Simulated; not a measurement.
# Al2Pd: a trial structure relaxed

The task: take a trial cell of Al2Pd to zero force and stress.

Computed with an electronic-structure code (DFT PBE, scalar-relativistic, plane waves, PAW, unless a step's input says otherwise).

**1. Starting point**

Symmetry: P4_2/nnm, No. 134, tetragonal system. The conventional cell has a = 4.739 Å, b = 4.739 Å, c = 4.067 Å, α = 90.00°, β = 90.00°, γ = 90.00°. Al (site symmetry 2/m) is surrounded by 2 Pd at 1.96 Å. Pd (site symmetry -42m) is surrounded by 4 Al at 1.96 Å.

As a file:

```
CELL_PARAMETERS angstrom
4.73924 0.00000 0.00000
0.00000 4.73924 0.00000
0.00000 0.00000 4.06694
ATOMIC_POSITIONS crystal
Al 0.25000 0.75000 0.25000
Al 0.75000 0.25000 0.25000
Al 0.75000 0.75000 0.75000
Al 0.25000 0.25000 0.75000
Pd 0.50000 0.50000 0.00000
Pd 0.00000 0.00000 0.50000
```

The cell is invented: random cell by space group and Wyckoff sites (P4_2/nnm, No. 134). Its size is a rough estimate.

**2. Probe: one point on a coarse mesh**

File input.yaml:

```yaml
crystal:
  lattice:
    - [4.73924325, 0.0, 0.0]
    - [0.0, 4.73924325, 0.0]
    - [0.0, 0.0, 4.06694071]
  atoms:
    - { symbol: Al, position: [0.25, 0.75, 0.25] }
    - { symbol: Al, position: [0.75, 0.25, 0.25] }
    - { symbol: Al, position: [0.75, 0.75, 0.75] }
    - { symbol: Al, position: [0.25, 0.25, 0.75] }
    - { symbol: Pd, position: [0.5, 0.5, 0.0] }
    - { symbol: Pd, position: [0.0, 0.0, 0.5] }
basis:
  ecutwfc: 420
kpoints:
  mp_grid: { grid: [4, 4, 4] }
hamiltonian:
  xc: pbe
scf:
  occupations: { method: gaussian, width: 0.1 }
  lower_state_search: "off"
output:
  forces: true
  stress: true
  eigenvalues: true
```

Launch:

```console
dft run input.yaml --threads 1 --pin off --max-ram 2560MiB --backend cpu --events-out ev --progress --plain --runs-dir out
```

What it wrote, cut to the lines that bear on the results:

```text
[...]
SCF converged after 6 iterations
Free energy (F): -16083.421570 eV
[...]
E sigma→0 (E₀):  -16083.411011 eV
Entropy (-TS):   -0.021119 eV (-3.520 meV/atom)
Fermi energy:    12.609124 eV
[...]
--- Forces (eV/Å), atoms counted from 1 ---
  atom   1  Al     0.00000000    -0.00000000     0.00000000
  atom   2  Al     0.00000000    -0.00000000     0.00000000
  atom   3  Al     0.00000000     0.00000000     0.00000000
  atom   4  Al     0.00000000     0.00000000     0.00000000
  atom   5  Pd     0.00000000     0.00000000    -0.00000000
  atom   6  Pd     0.00000000     0.00000000     0.00000000
[...]
--- Stress (GPa, compression-positive) ---
       92.628653       0.000000       0.000000
        0.000000      92.628653       0.000000
        0.000000       0.000000      67.123087
  P = ⅓ Tr σ = 84.1268 GPa (841.268 kbar)
--- Band table (eV; the first three rows and the last of 18) ---
[...]
```

Wall time 1.3 s (1 thread of AMD EPYC 9R45 (Zen 5), shared host); peak memory 0.37 GiB.

The probe gives pressure 84.1 GPa, largest force 0.00 eV/Å, gap on this mesh none (metal). A guess like this is first relaxed loosely on the coarse mesh.

**3. Rough relaxation on the coarse mesh**

input.yaml: that of step 2 with these lines changed.

```diff
@@ -25 +25,6 @@
   eigenvalues: true
+relax:
+  adjacent_minimum: "off"
+  f_tol: 0.04
+  max_steps: 70
+  cell: { stress_tol: 0.4 }
```

Launch:

```console
dft run input.yaml --threads 1 --pin off --max-ram 2560MiB --backend cpu --events-out ev --progress --plain --runs-dir out
```

What it wrote:

```text
Warning: RAYON_NUM_THREADS=1 ignored (pool sized by the plan → 1); use --threads N
Engine: dft, x86_64-unknown-linux-gnu
Pseudopotentials: kind: paw
Pseudopotential: Al, paw, valence charge 3, recommended cutoff 420 eV (normal), Al.paw
Pseudopotential: Pd, paw, valence charge 18, recommended cutoff 420 eV (normal), Pd.paw
Functional definition: PBE
  parameter kappa = 0.804
  parameter beta = 0.06672455060314922
  exchange = pbe_x(kappa = kappa, mu = beta*pi^2/3)
  correlation = pbe_c(beta = beta)
Crystal: 6 atoms, lattice volume = 91.345 Å³
Basis set: ecut = 420 eV, 1781 PW (Γ), exchange–correlation on 64×64×60 points (8 copies of the dense FFT grid, shifted against one another)
Bands: 30, of which v1, the nominal top of the filled ones, is band 24 counted from 1 (23 counted from 0)
Symmetry: 16 space group operations
Space group: P42/nnm (ITA 134), of the structure as read, at distance tolerance 4.5e-5 Å
k-points: 18 of 64
Non-local potential: Al, projectors of the file, l = 0: 2, l = 1: 2, l = 2: 1
Non-local potential: Pd, projectors of the file, l = 0: 2, l = 1: 2, l = 2: 2, l = 3: 1
PAW form: soft (Blöchl's): semilocal exchange-correlation on the pseudo side does not see the compensation charge
PAW one-centre angular grid: Al, 110 points (default); XC on 64 Gauss nodes
PAW one-centre angular grid: Pd, 590 points (default); XC on 64 Gauss nodes
Initial density: superposition of atomic densities (neutral atoms: chi_scale 0, normalization atom), corrected by the library's trained network
Initial wavefunctions: pseudopotential atomic-orbital guess
Functional: x = pbe(κ = 0.804, μ = 0.2195149727645171), c = pbe(β = 0.06672455060314922)
SCF iter   1: F=—  HF=-16083.434696 eV  |F-HF|=—  |Δ(HF+E_count)|=         —  Δρ=7.83e-3  dr2=7.59e-2  ethr=1.77e-3  ⟨swp⟩=7.2  Hψ=2576  notcnv=0
preconditioner: auto → Resta (q_TF=auto, 2.451 Å⁻¹)  ε∞=7.7  [insulator: Δε(μ)=0.122 eV  Ē_g=8.513 eV  σ=0.100 eV  W_gap=0.54  n_scr=26 (ndim 8)  ℏωp=22.0 eV  f_vac=0.000  D(μ)=3.67/eV (n_scr^D=30)  ε∞_Penn≈7.7]
SCF iter   2: F=—  HF=-16083.422750 eV  |F-HF|=—  |Δ(HF+E_count)|=   1.19e-2  Δρ=2.97e-3  dr2=5.92e-3  ethr=1.58e-4  ⟨swp⟩=2.6  Hψ=1040  notcnv=0  defer=2
SCF iter   3: F=—  HF=-16083.421985 eV  |F-HF|=—  |Δ(HF+E_count)|=   7.65e-4  Δρ=1.39e-3  dr2=1.86e-3  ethr=1.23e-5  ⟨swp⟩=2.1  Hψ=909  notcnv=0  defer=2
SCF iter   4: F=—  HF=-16083.421773 eV  |F-HF|=—  |Δ(HF+E_count)|=   2.12e-4  Δρ=1.98e-4  dr2=2.43e-5  ethr=3.88e-6  ⟨swp⟩=2.1  Hψ=809  notcnv=0  defer=2
SCF iter   5: F=—  HF=-16083.421570 eV  |F-HF|=—  |Δ(HF+E_count)|=   2.03e-4  Δρ=2.41e-5  dr2=4.26e-7  ethr=5.07e-8  ⟨swp⟩=2.6  Hψ=837  notcnv=0  defer=2
SCF iter   6: F=-16083.421570 eV  HF=-16083.421570 eV  |F-HF|=5.35e-10  |Δ(HF+E_count)|=   1.07e-7  Δρ=5.55e-6  dr2=2.26e-8  ethr=2.08e-10  ⟨swp⟩=7.3  Hψ=2306  notcnv=0
SCF 1 converged in 6 iterations: F = -16083.421570 eV  dr2 = 2.26e-8
relax step   1: F+E_penalty+E_count = -16083.42157043 eV  Δ(F+E_penalty+E_count) = +0.000e0 eV  max|allowed force component| = 4.337e-19 eV/Å  Δτ_max = 0.0000 Å  P = +84.127 GPa  Ω = 91.345 Å³  (6 SCF iters, dr2 threshold 1.00e-7 eV, accepted)
Crystal: 6 atoms, lattice volume = 104.003 Å³
Basis set: ecut = 420 eV, 2019 PW (Γ), exchange–correlation on 64×64×60 points (8 copies of the dense FFT grid, shifted against one another)
Initial density: handed on by an earlier stage of this run
Initial wavefunctions: those handed on with the density
iter 1 solved again at ethr=1.59e-4 eV; its pass at ethr=3.10e-3 eV (dr2=7.65e-2 eV) is discarded
SCF iter   1: F=—  HF=-16088.692303 eV  |F-HF|=—  |Δ(HF+E_count)|=         —  Δρ=8.92e-3  dr2=7.78e-2  ethr=1.59e-4  ⟨swp⟩=1.0  Hψ=3133  notcnv=0
preconditioner: auto → Kerker (q_TF=auto, 2.398 Å⁻¹)  [metal: Δε(μ)=0.040 eV  Ē_g=7.720 eV  σ=0.100 eV  W_gap=0.22  n_scr=26 (ndim 8)  ℏωp=20.6 eV  f_vac=0.000  D(μ)=4.13/eV (n_scr^D=30)]
SCF iter   2: F=—  HF=-16088.667667 eV  |F-HF|=—  |Δ(HF+E_count)|=   2.46e-2  Δρ=5.58e-3  dr2=2.41e-2  ethr=1.59e-4  ⟨swp⟩=1.4  Hψ=647  notcnv=0
SCF iter   3: F=—  HF=-16088.659350 eV  |F-HF|=—  |Δ(HF+E_count)|=   8.32e-3  Δρ=1.45e-3  dr2=3.46e-3  ethr=5.03e-5  ⟨swp⟩=2.6  Hψ=973  notcnv=0
SCF iter   4: F=—  HF=-16088.658554 eV  |F-HF|=—  |Δ(HF+E_count)|=   7.96e-4  Δρ=4.23e-4  dr2=2.30e-4  ethr=7.21e-6  ⟨swp⟩=2.2  Hψ=806  notcnv=0
SCF iter   5: F=—  HF=-16088.658188 eV  |F-HF|=—  |Δ(HF+E_count)|=   3.66e-4  Δρ=9.83e-5  dr2=1.22e-5  ethr=4.80e-7  ⟨swp⟩=2.1  Hψ=821  notcnv=0
SCF iter   6: F=-16088.658186 eV  HF=-16088.658186 eV  |F-HF|=2.58e-7  |Δ(HF+E_count)|=   1.23e-6  Δρ=2.02e-5  dr2=5.10e-7  ethr=1.25e-9  ⟨swp⟩=4.4  Hψ=2689  notcnv=0
SCF 2 converged in 6 iterations: F = -16088.658186 eV  dr2 = 5.10e-7
relax step   2: F+E_penalty+E_count = -16088.65818612 eV  Δ(F+E_penalty+E_count) = -5.237e0 eV  max|allowed force component| = 1.735e-18 eV/Å  Δτ_max = 0.0000 Å  P = +48.731 GPa  Ω = 104.003 Å³  energy of the carried Pulay correction = -5.918e-3 eV  (6 SCF iters, dr2 threshold 6.00e-7 eV, accepted)
Crystal: 6 atoms, lattice volume = 117.009 Å³
Basis set: ecut = 420 eV, 2295 PW (Γ), exchange–correlation on 64×64×60 points (8 copies of the dense FFT grid, shifted against one another)
iter 1 solved again at ethr=2.38e-4 eV; its pass at ethr=3.10e-3 eV (dr2=1.14e-1 eV) is discarded
SCF iter   1: F=—  HF=-16091.781853 eV  |F-HF|=—  |Δ(HF+E_count)|=         —  Δρ=8.62e-3  dr2=1.16e-1  ethr=2.38e-4  ⟨swp⟩=1.0  Hψ=3129  notcnv=0
preconditioner: auto → Kerker (q_TF=auto, 2.352 Å⁻¹)  [metal: Δε(μ)=0.041 eV  Ē_g=7.072 eV  σ=0.100 eV  W_gap=0.23  n_scr=26 (ndim 8)  ℏωp=19.4 eV  f_vac=0.000  D(μ)=3.90/eV (n_scr^D=30)]
SCF iter   2: F=—  HF=-16091.752555 eV  |F-HF|=—  |Δ(HF+E_count)|=   2.93e-2  Δρ=5.19e-3  dr2=1.97e-2  ethr=2.38e-4  ⟨swp⟩=2.1  Hψ=684  notcnv=0
SCF iter   3: F=—  HF=-16091.747341 eV  |F-HF|=—  |Δ(HF+E_count)|=   5.21e-3  Δρ=1.52e-3  dr2=4.35e-3  ethr=4.10e-5  ⟨swp⟩=2.0  Hψ=975  notcnv=0
SCF iter   4: F=—  HF=-16091.746348 eV  |F-HF|=—  |Δ(HF+E_count)|=   9.92e-4  Δρ=3.19e-4  dr2=1.38e-4  ethr=9.06e-6  ⟨swp⟩=2.2  Hψ=796  notcnv=0
SCF iter   5: F=—  HF=-16091.746387 eV  |F-HF|=—  |Δ(HF+E_count)|=   3.92e-5  Δρ=7.40e-5  dr2=7.80e-6  ethr=2.88e-7  ⟨swp⟩=2.0  Hψ=821  notcnv=0
SCF iter   6: F=-16091.746387 eV  HF=-16091.746387 eV  |F-HF|=1.01e-7  |Δ(HF+E_count)|=   1.09e-8  Δρ=1.45e-5  dr2=3.01e-7  ethr=1.25e-9  ⟨swp⟩=3.9  Hψ=2398  notcnv=0
SCF 3 converged in 6 iterations: F = -16091.746387 eV  dr2 = 3.01e-7
relax step   3: F+E_penalty+E_count = -16091.74638740 eV  Δ(F+E_penalty+E_count) = -3.088e0 eV  max|allowed force component| = 1.085e-30 eV/Å  Δτ_max = 0.0000 Å  P = +26.240 GPa  Ω = 117.009 Å³  energy of the carried Pulay correction = -1.128e-2 eV  (6 SCF iters, dr2 threshold 6.00e-7 eV, accepted)
[... from here on, the SCF cycles and remarks between the steps are left out ...]
relax step   4: F+E_penalty+E_count = -16093.35574918 eV  Δ(F+E_penalty+E_count) = -1.609e0 eV  max|allowed force component| = 1.388e-17 eV/Å  Δτ_max = 0.0000 Å  P = +11.245 GPa  Ω = 130.166 Å³  energy of the carried Pulay correction = -1.610e-2 eV  (6 SCF iters, dr2 threshold 6.00e-7 eV, accepted)
relax step   5: F+E_penalty+E_count = -16093.89836352 eV  Δ(F+E_penalty+E_count) = -5.426e-1 eV  max|allowed force component| = 3.469e-18 eV/Å  Δτ_max = 0.0000 Å  P = +1.725 GPa  Ω = 139.959 Å³  energy of the carried Pulay correction = -1.946e-2 eV  (6 SCF iters, dr2 threshold 6.00e-7 eV, accepted)
relax step   6: F+E_penalty+E_count = -16094.01811553 eV  Δ(F+E_penalty+E_count) = -1.198e-1 eV  max|allowed force component| = 1.735e-18 eV/Å  Δτ_max = 0.0000 Å  P = -1.360 GPa  Ω = 140.226 Å³  energy of the carried Pulay correction = -1.975e-2 eV  (6 SCF iters, dr2 threshold 6.00e-7 eV, accepted)
relax step   7: F+E_penalty+E_count = -16094.11057780 eV  Δ(F+E_penalty+E_count) = -9.246e-2 eV  max|allowed force component| = 6.939e-18 eV/Å  Δτ_max = 0.0000 Å  P = -1.755 GPa  Ω = 136.683 Å³  energy of the carried Pulay correction = -1.878e-2 eV  (6 SCF iters, dr2 threshold 6.00e-7 eV, accepted)
relax step   8: F+E_penalty+E_count = -16094.22254319 eV  Δ(F+E_penalty+E_count) = -1.120e-1 eV  max|allowed force component| = 3.469e-18 eV/Å  Δτ_max = 0.0000 Å  P = -1.207 GPa  Ω = 131.674 Å³  energy of the carried Pulay correction = -1.728e-2 eV  (6 SCF iters, dr2 threshold 6.00e-7 eV, accepted)
relax step   9: F+E_penalty+E_count = -16094.41353638 eV  Δ(F+E_penalty+E_count) = -1.910e-1 eV  max|allowed force component| = 3.469e-18 eV/Å  Δτ_max = 0.0000 Å  P = -2.036 GPa  Ω = 127.682 Å³  energy of the carried Pulay correction = -1.606e-2 eV  (6 SCF iters, dr2 threshold 6.00e-7 eV, accepted)
relax step  10: F+E_penalty+E_count = -16094.71520659 eV  Δ(F+E_penalty+E_count) = -3.017e-1 eV  max|allowed force component| = 1.735e-18 eV/Å  Δτ_max = 0.0000 Å  P = -2.591 GPa  Ω = 122.731 Å³  energy of the carried Pulay correction = -1.443e-2 eV  (6 SCF iters, dr2 threshold 6.00e-7 eV, accepted)
relax step  11: F+E_penalty+E_count = -16095.00887174 eV  Δ(F+E_penalty+E_count) = -2.937e-1 eV  max|allowed force component| = 2.891e-19 eV/Å  Δτ_max = 0.0000 Å  P = -2.045 GPa  Ω = 117.391 Å³  energy of the carried Pulay correction = -1.257e-2 eV  (7 SCF iters, dr2 threshold 6.00e-7 eV, accepted)
relax step  12: F+E_penalty+E_count = -16095.08031003 eV  Δ(F+E_penalty+E_count) = -7.144e-2 eV  max|allowed force component| = 8.674e-19 eV/Å  Δτ_max = 0.0000 Å  P = +1.460 GPa  Ω = 110.961 Å³  energy of the carried Pulay correction = -1.014e-2 eV  (6 SCF iters, dr2 threshold 6.00e-7 eV, accepted)
relax step  13: F+E_penalty+E_count = -16095.08927419 eV  Δ(F+E_penalty+E_count) = -8.964e-3 eV  max|allowed force component| = 4.337e-19 eV/Å  Δτ_max = 0.0000 Å  P = -0.432 GPa  Ω = 113.203 Å³  energy of the carried Pulay correction = -1.102e-2 eV  (5 SCF iters, dr2 threshold 6.00e-7 eV, accepted)
relax step  14: F+E_penalty+E_count = -16095.09033865 eV  Δ(F+E_penalty+E_count) = -1.064e-3 eV  max|allowed force component| = 4.337e-19 eV/Å  Δτ_max = 0.0000 Å  P = +0.084 GPa  Ω = 112.639 Å³  energy of the carried Pulay correction = -1.080e-2 eV  (4 SCF iters, dr2 threshold 6.00e-7 eV, accepted)
relax step  15: F+E_penalty+E_count = -16096.14429822 eV  Δ(F+E_penalty+E_count) = -1.054e0 eV  max|allowed force component| = 4.337e-19 eV/Å  Δτ_max = 0.0000 Å  P = +10.248 GPa  Ω = 112.639 Å³  stress off target by 1.49e1 GPa  SCF on the basis re-selected at this cell (its energy is not comparable with the rows above)  (8 SCF iters)
relax step  16: F+E_penalty+E_count = -16096.65091751 eV  Δ(F+E_penalty+E_count) = -5.066e-1 eV  max|allowed force component| = 1.156e-18 eV/Å  Δτ_max = 0.0000 Å  P = +2.684 GPa  Ω = 119.595 Å³  energy of the carried Pulay correction = -3.618e-3 eV  (7 SCF iters, dr2 threshold 6.00e-7 eV, accepted)
relax step  17: F+E_penalty+E_count = -16096.70308673 eV  Δ(F+E_penalty+E_count) = -5.217e-2 eV  max|allowed force component| = 7.231e-31 eV/Å  Δτ_max = 0.0000 Å  P = -1.461 GPa  Ω = 124.538 Å³  energy of the carried Pulay correction = -7.472e-3 eV  (6 SCF iters, dr2 threshold 6.00e-7 eV, accepted)
relax step  18: F+E_penalty+E_count = -16096.71660318 eV  Δ(F+E_penalty+E_count) = -1.352e-2 eV  max|allowed force component| = 4.337e-19 eV/Å  Δτ_max = 0.0000 Å  P = +0.062 GPa  Ω = 121.972 Å³  energy of the carried Pulay correction = -5.482e-3 eV  (6 SCF iters, dr2 threshold 6.00e-7 eV, accepted)
Basis set: ecut = 420 eV, 2365 PW (Γ), exchange–correlation on 90×90×40 points (8 copies of the dense FFT grid, shifted against one another)
iter 1 solved again at ethr=1.02e-7 eV; its pass at ethr=3.10e-3 eV (dr2=4.90e-5 eV) is discarded
SCF iter   1: F=—  HF=-16096.722416 eV  |F-HF|=—  |Δ(HF+E_count)|=         —  Δρ=2.59e-4  dr2=4.46e-6  ethr=1.02e-7  ⟨swp⟩=3.1  Hψ=3770  notcnv=0
preconditioner: auto → Kerker (q_TF=auto, 2.336 Å⁻¹)  [metal: Δε(μ)=0.017 eV  Ē_g=6.347 eV  σ=0.100 eV  W_gap=0.09  n_scr=22 (ndim 8)  ℏωp=19.0 eV  f_vac=0.000  D(μ)=3.78/eV (n_scr^D=22)]
SCF iter   2: F=—  HF=-16096.722851 eV  |F-HF|=—  |Δ(HF+E_count)|=   4.35e-4  Δρ=1.31e-4  dr2=1.04e-6  ethr=9.29e-9  ⟨swp⟩=2.2  Hψ=770  notcnv=0
SCF iter   3: F=—  HF=-16096.722969 eV  |F-HF|=—  |Δ(HF+E_count)|=   1.18e-4  Δρ=9.16e-6  dr2=3.38e-8  ethr=2.17e-9  ⟨swp⟩=2.0  Hψ=833  notcnv=0
SCF iter   4: F=—  HF=-16096.722970 eV  |F-HF|=—  |Δ(HF+E_count)|=   3.76e-7  Δρ=1.76e-6  dr2=5.84e-9  ethr=7.03e-11  ⟨swp⟩=2.3  Hψ=835  notcnv=0
iter 5 did not close the SCF: its close was put off for the readings that it lacked (scf_convergence_deferred on its scf_iter line)
SCF iter   5: F=-16096.722970 eV  HF=-16096.722970 eV  |F-HF|=2.22e-10  |Δ(HF+E_count)|=   3.67e-9  Δρ=6.68e-7  dr2=1.47e-9  ethr=1.22e-11  ⟨swp⟩=2.4  Hψ=808  notcnv=0
SCF iter   6: F=-16096.722970 eV  HF=-16096.722970 eV  |F-HF|=1.27e-11  |Δ(HF+E_count)|=  2.24e-10  Δρ=1.91e-7  dr2=3.75e-11  ethr=3.07e-12  ⟨swp⟩=2.6  Hψ=1743  notcnv=0
SCF 19 converged in 6 iterations: F = -16096.722970 eV  dr2 = 3.75e-11
relax step  19: F+E_penalty+E_count = -16096.72296976 eV  Δ(F+E_penalty+E_count) = -6.367e-3 eV  max|allowed force component| = 1.315e-30 eV/Å  Δτ_max = 0.0000 Å  P = +0.059 GPa  Ω = 121.972 Å³  stress off target by 1.35e-1 GPa  SCF on the basis re-selected at this cell (its energy is not comparable with the rows above)  (6 SCF iters)
basis re-selected at this cell: Δ(F+E_penalty+E_count) = -6.367e-3 eV, ΔP = -0.003 GPa vs the last step (what re-selecting the basis moved, of the pressure what is left beyond the Pulay correction that the steps carried, after the strain that the cell walked since its last selection, with what the two solves' SCF thresholds leave and, on support functions, any second-order correction that the steps lacked; it is no measure of the basis error at this ecutwfc). The dense FFT grid was sized anew with the basis: this SCF ran on 45×45×20 points, the steps before it on 45×45×24, so part of this shift can come from that change (see relax.cell in the input reference). This SCF's stress stands 1.35e-1 GPa from its target on what of the cell is left free (relax.cell.stress_tol is 4.00e-1 GPa) and its largest allowed force component is 1.31e-30 eV/Å (relax.f_tol is 4.00e-2 eV/Å): within both
SCF converged after 6 iterations
Free energy (F): -16096.722970 eV
Harris-Foulkes:  -16096.722970 eV  (|F-HF|=1.27e-11)
Internal energy: -16096.704091 eV  (E = F + TS)
E sigma→0 (E₀):  -16096.713530 eV
Entropy (-TS):   -0.018879 eV (-3.147 meV/atom)
Fermi energy:    8.404160 eV
--- Per-component energies (eV) ---
  E_band       = -667.012620
  E_kinetic    = 1113.405296
  E_local      = -7148.150134  (includes V_loc(G=0)·N_el)
  E_nonlocal   = 473.359818
  E_hartree    = 3051.967494
  E_xc         = -494.248553
  E_vxc        = -536.278610  (∫ρ·V_xc dr)
  E_paw        = -9369.022114  (= ΣΔE_a)
  E_vpaw       = -673.284234  (= ΣTr[D̂ρ^β])
  E_aug_tail   = 0.000408  (compensation charges beyond the density's cutoff)
  E_ewald      = -3724.016305
  E_smearing   = -0.018879  (= −TS)
  E_closure    = -0.000000  (closes the sum)
  Σ components = -16096.722970   (vs F -16096.722970, Δ=0.00e0)
--- Forces (eV/Å), atoms counted from 1 ---
  atom   1  Al     0.00000000     0.00000000     0.00000000
  atom   2  Al     0.00000000     0.00000000     0.00000000
  atom   3  Al     0.00000000     0.00000000     0.00000000
  atom   4  Al     0.00000000     0.00000000     0.00000000
  atom   5  Pd     0.00000000     0.00000000     0.00000000
  atom   6  Pd     0.00000000     0.00000000     0.00000000
  max |Σ_I F_I| component: 1.58e-30 eV/Å
--- Stress (GPa, compression-positive) ---
        0.135125       0.000000       0.000000
        0.000000       0.135125       0.000000
        0.000000       0.000000      -0.094128
  P = ⅓ Tr σ = 0.0587 GPa (0.587 kbar)
--- Band table (eV; the first three rows and the last of 18) ---
  k-point 0: bands = ["-76.6889", "-76.6888", "-42.5165", "-42.5165", "-42.5153", "-42.5153", "-42.1845", "-42.1842", "-0.3007", "2.5215", "2.6414", "2.6414", "3.1837", "3.4727", "3.9642", "4.0565", "4.3120", "4.6108", "5.7217", "5.7217", "5.7549", "5.7549", "6.9155", "6.9155", "7.5460", "8.6214", "10.2872", "13.0108", "13.0108", "15.3019"]
  k-point 1: bands = ["-76.6847", "-76.6846", "-42.5109", "-42.5109", "-42.5098", "-42.5098", "-42.2445", "-42.2443", "0.7904", "3.0792", "3.1321", "3.1321", "4.0206", "4.1647", "4.4583", "4.5257", "4.5257", "4.7738", "4.8165", "4.9672", "5.8385", "5.8385", "8.0614", "8.4712", "8.4712", "8.9918", "10.7258", "11.1802", "12.8539", "12.8539"]
  k-point 2: bands = ["-76.6804", "-76.6804", "-42.5053", "-42.5053", "-42.5044", "-42.5044", "-42.3040", "-42.3040", "3.4794", "3.4794", "3.5747", "3.5747", "3.7001", "3.7001", "4.0320", "4.0320", "4.7908", "4.7908", "6.4342", "6.4342", "7.5519", "7.5519", "8.1033", "8.1033", "9.4094", "9.4094", "10.2423", "10.2423", "10.6949", "10.6949"]
  k-point 17: bands = ["-76.6804", "-76.6803", "-42.5053", "-42.5053", "-42.5044", "-42.5044", "-42.3042", "-42.3039", "3.4825", "3.4825", "3.6293", "3.6293", "3.7169", "3.9953", "4.0357", "4.0952", "4.8498", "4.8630", "6.0035", "6.5483", "7.0045", "7.0045", "7.4867", "7.4867", "8.3910", "8.4515", "12.5410", "12.5814", "12.8640", "12.8640"]
--- Relaxed structure (17 steps of the walk, 17 accepted, 2 SCFs on fresh bases) ---
  F+E_penalty+E_count = -16096.72296976 eV   max|allowed force component| = 1.315e-30 eV/Å   (the final SCF, on the basis selected at the relaxed cell)
  cell:  # Å, volume = 121.9723 Å³
    - [6.483461971677229, 2.2293600987794188e-33, 0.0]
    - [6.080072996671142e-34, 6.483461971677229, 0.0]
    - [0.0, 0.0, 2.9016649775146854]
  atoms:
    - { symbol: Al, position: [0.25, 0.75, 0.25] }
    - { symbol: Al, position: [0.75, 0.25, 0.25] }
    - { symbol: Al, position: [0.75, 0.75, 0.7499999999999999] }
    - { symbol: Al, position: [0.25, 0.25, 0.7499999999999999] }
    - { symbol: Pd, position: [0.5, 0.5, -6.221607231864468e-35] }
    - { symbol: Pd, position: [-7.933125466117412e-35, 8.857796918646353e-35, 0.5] }
```

It took 28 s on 1 thread of AMD EPYC 9R45 (Zen 5), shared host; peak memory 0.42 GiB.

The steps of the relaxation:

```csv
step,energy from step 1 (eV/cell),largest force component (eV/Å),pressure (GPa),volume (Å³)
1,0.0000,0.0000,84.13,91.35
2,-5.2366,0.0000,48.73,104.00
3,-8.3248,0.0000,26.24,117.01
4,-9.9342,0.0000,11.24,130.17
5,-10.4768,0.0000,1.72,139.96
6,-10.5965,0.0000,-1.36,140.23
7,-10.6890,0.0000,-1.75,136.68
8,-10.8010,0.0000,-1.21,131.67
9,-10.9920,0.0000,-2.04,127.68
10,-11.2936,0.0000,-2.59,122.73
11,-11.5873,0.0000,-2.05,117.39
12,-11.6587,0.0000,1.46,110.96
13,-11.6677,0.0000,-0.43,113.20
14,-11.6688,0.0000,0.08,112.64
15,-12.7227,0.0000,10.25,112.64
16,-13.2293,0.0000,2.68,119.59
17,-13.2815,0.0000,-1.46,124.54
18,-13.2950,0.0000,0.06,121.97
19,-13.3014,0.0000,0.06,121.97
```

Step 1 is the start. Steps 15, 19 each repeat the geometry before them on a plane-wave basis chosen anew, so the energy can jump there without any move.

|  | before | after | change |
| --- | --- | --- | --- |
| a (Å) | 4.739 | 6.483 | +36.8 % |
| b (Å) | 4.739 | 6.483 | +36.8 % |
| c (Å) | 4.067 | 2.902 | -28.7 % |
| volume (Å³/atom) | 15.22 | 20.33 | +33.5 % |
| shortest distance (Å) | 1.960 | 2.404 | +22.7 % |
| space group (0.01 Å) | P4_2/nnm | P4_2/nnm | same |

The run keeps the 16 symmetry operations of the start, so it could not have lowered the symmetry.

(Continued in part 2 of 2.)
